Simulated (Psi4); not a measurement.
# CH5BO2 (SMILES COBO) at r2SCAN/6-31G(d) (spherical functions, sweep point 4)

What is the vertical singlet–triplet gap of CH5BO2 at r2SCAN/6-31G* (spherical functions, sweep point 4)? 

The calculation is run with Psi4 1.11.

### 1 The system as given

The species is CH5BO2 (9 atoms), meant as a singlet with charge 0. As SMILES, `COBO`. The shape is that of a PBE0-D4/def2-TZVP optimisation. This is one conformer, not always the lowest.

Bond lengths: C1–O2 1.410 Å, O2–B3 1.356 Å, B3–O4 1.356 Å, C1–H5 1.094 Å, C1–H6 1.092 Å, C1–H7 1.092 Å, B3–H8 1.199 Å, O4–H9 0.962 Å. Some angles: C1–O2–B3 121.7°, O2–B3–O4 119.6°, O2–C1–H5 111.5°, O2–C1–H6 109.2°, O2–C1–H7 109.3°, O2–B3–H8 121.8°, O4–B3–H8 118.6°, B3–O4–H9 112.1°, H5–C1–H6 109.1°, H5–C1–H7 109.0°.

### 2 A single-point energy at r2SCAN/6-31G(d) (spherical functions, sweep point 4)

calc.in reads:

```
memory 1600 MB

molecule mol {
  0 1
  C      0.281800     0.801900    -1.057400
  O     -0.113500     0.454800     0.251000
  B     -0.134900    -0.834100     0.671600
  O     -0.524600    -1.118500     1.938500
  H      0.568100    -0.079800    -1.637600
  H      1.131400     1.486400    -1.006200
  H     -0.544800     1.307500    -1.561700
  H      0.183900    -1.738400    -0.047600
  H     -0.758900    -0.326300     2.432200
  symmetry c1
}

set reference rks
set puream true
set scf_type pk
set dft_radial_points 99
set dft_spherical_points 590

energy('r2scan/6-31G*')
```

Run with:

```
$ psi4 calc.in calc.out -n 1
```

calc.out:

```text
[...]
  Running in c1 symmetry.
[...]
  Nuclear repulsion =  115.438950461155656
[...]
  Multiplicity = 1
[...]
  Nalpha       = 16
  Nbeta        = 16
[...]
    Number of basis functions: 66
[...]
   @RKS iter   1:  -216.10463105343948   -3.41778e-01   1.18892e-02 DIIS/ADIIS
[...]
   @RKS iter   9:  -216.36527519446696   -1.71824e-08   2.53353e-07 DIIS
[...]
    Orbital Energies [Eh]
    ---------------------
    Doubly Occupied:
       1A    -18.980486     2A    -18.971857     3A    -10.089072
       4A     -6.651366     5A     -1.005161     6A     -0.972243
       7A     -0.664155     8A     -0.520150     9A     -0.480700
      10A     -0.433467    11A     -0.425066    12A     -0.344615
      13A     -0.325906    14A     -0.321974    15A     -0.280589
      16A     -0.260762
[...]
  @RKS Final Energy:  -216.36527519446696
   => Energetics <=
    Nuclear Repulsion Energy =            115.4389504611556561
    One-Electron Energy =                -523.6034010426139957
    Two-Electron Energy =                 220.3059691486274687
    DFT Exchange-Correlation Energy =     -28.5067937616360609
    Empirical Dispersion Energy =           0.0000000000000000
    VV10 Nonlocal Energy =                  0.0000000000000000
    Total Energy =                       -216.3652751944669603
[...]
 Multipole Moments:
 ------------------------------------------------------------------------------------
     Multipole            Electronic (a.u.)      Nuclear  (a.u.)        Total (a.u.)
 ------------------------------------------------------------------------------------
 L = 1.  Multiply by 2.5417464519 to convert [e a0] to [Debye]
 Dipole X            :         -1.1053076            1.1507181            0.0454105
 Dipole Y            :         -1.3388746            1.9946939            0.6558193
 Dipole Z            :          3.7512021           -4.0759431           -0.3247410
 Magnitude           :                                                    0.7332243
[...]
```

It took 18 s on 1 thread of Intel Xeon 6975P-C (Granite Rapids), shared host; peak memory 0.96 GiB.

### 3 The triplet at the same level

job.in reads:

```
memory 1600 MB

molecule {
  0 3
  C      0.281800     0.801900    -1.057400
  O     -0.113500     0.454800     0.251000
  B     -0.134900    -0.834100     0.671600
  O     -0.524600    -1.118500     1.938500
  H      0.568100    -0.079800    -1.637600
  H      1.131400     1.486400    -1.006200
  H     -0.544800     1.307500    -1.561700
  H      0.183900    -1.738400    -0.047600
  H     -0.758900    -0.326300     2.432200
  symmetry c1
}

set basis 6-31G*
set reference uks
set puream true
set scf_type pk
set dft_radial_points 99
set dft_spherical_points 590
set maxiter 100

e, wfn = energy('r2scan', return_wfn=True)
```

Run with:

```
$ psi4 -n 1 job.in job.out
```

job.out:

```text
[...]
  Running in c1 symmetry.
[...]
  Nuclear repulsion =  115.438950461155656
[...]
  Multiplicity = 3
[...]
  Nalpha       = 17
  Nbeta        = 15
[...]
    Number of basis functions: 66
[...]
   @UKS iter   1:  -215.83740969778418   -7.45565e-02   1.07896e-02 DIIS/ADIIS
[...]
   @UKS iter  15:  -216.09528226067965   -5.84882e-09   4.09857e-07 DIIS
[...]
   @S^2 Observed:                2.009807948E+00
[...]
    Orbital Energies [Eh]
    ---------------------
    Alpha Occupied:
       1A    -19.056228     2A    -19.017392     3A    -10.123434
       4A     -6.573221     5A     -1.061636     6A     -1.016022
       7A     -0.702274     8A     -0.539330     9A     -0.513055
      10A     -0.481658    11A     -0.466356    12A     -0.380914
      13A     -0.360470    14A     -0.348520    15A     -0.337661
      16A     -0.272939    17A     -0.000413
    Alpha Virtual:
      18A      0.068725    19A      0.085879    20A      0.104132
      21A      0.133672    22A      0.145184    23A      0.196502
      24A      0.271016    25A      0.314267    26A      0.409887
[...]
  @UKS Final Energy:  -216.09528226067965
   => Energetics <=
    Nuclear Repulsion Energy =            115.4389504611556561
    One-Electron Energy =                -522.7033019084656189
    Two-Electron Energy =                 219.6176539291284939
    DFT Exchange-Correlation Energy =     -28.4485847424981593
    Empirical Dispersion Energy =           0.0000000000000000
    VV10 Nonlocal Energy =                  0.0000000000000000
    Total Energy =                       -216.0952822606796531
[...]
 Multipole Moments:
 ------------------------------------------------------------------------------------
     Multipole            Electronic (a.u.)      Nuclear  (a.u.)        Total (a.u.)
 ------------------------------------------------------------------------------------
 L = 1.  Multiply by 2.5417464519 to convert [e a0] to [Debye]
 Dipole X            :         -1.1814403            1.1507181           -0.0307222
 Dipole Y            :         -0.3871521            1.9946939            1.6075418
 Dipole Z            :          3.7173568           -4.0759431           -0.3585863
 Magnitude           :                                                    1.6473368
[...]
```

Run time: 38 s. Hardware: 1 thread of Intel Xeon 6975P-C (Granite Rapids), shared host; peak memory 0.96 GiB.

### 4 Summary of results

Level: r2SCAN/6-31G* (spherical functions, sweep point 4).

| quantity | value |
| --- | --- |
| singlet: total energy | -216.36528 Eh |
| singlet: dipole moment | 1.86 D |
| singlet: HOMO energy | -7.10 eV |
| singlet: LUMO energy | 1.04 eV |
| singlet: HOMO–LUMO gap | 8.14 eV |
| triplet: total energy | -216.09528 Eh |
| triplet: dipole moment | 4.19 D |
| triplet: HOMO energy (highest over α and β) | -0.01 eV |
| triplet: ⟨S²⟩ | 2.010 |
| vertical energy of the triplet above the singlet | 7.347 eV |

What this shows: At this shape the triplet lies 7.35 eV (709 kJ/mol) above the singlet.
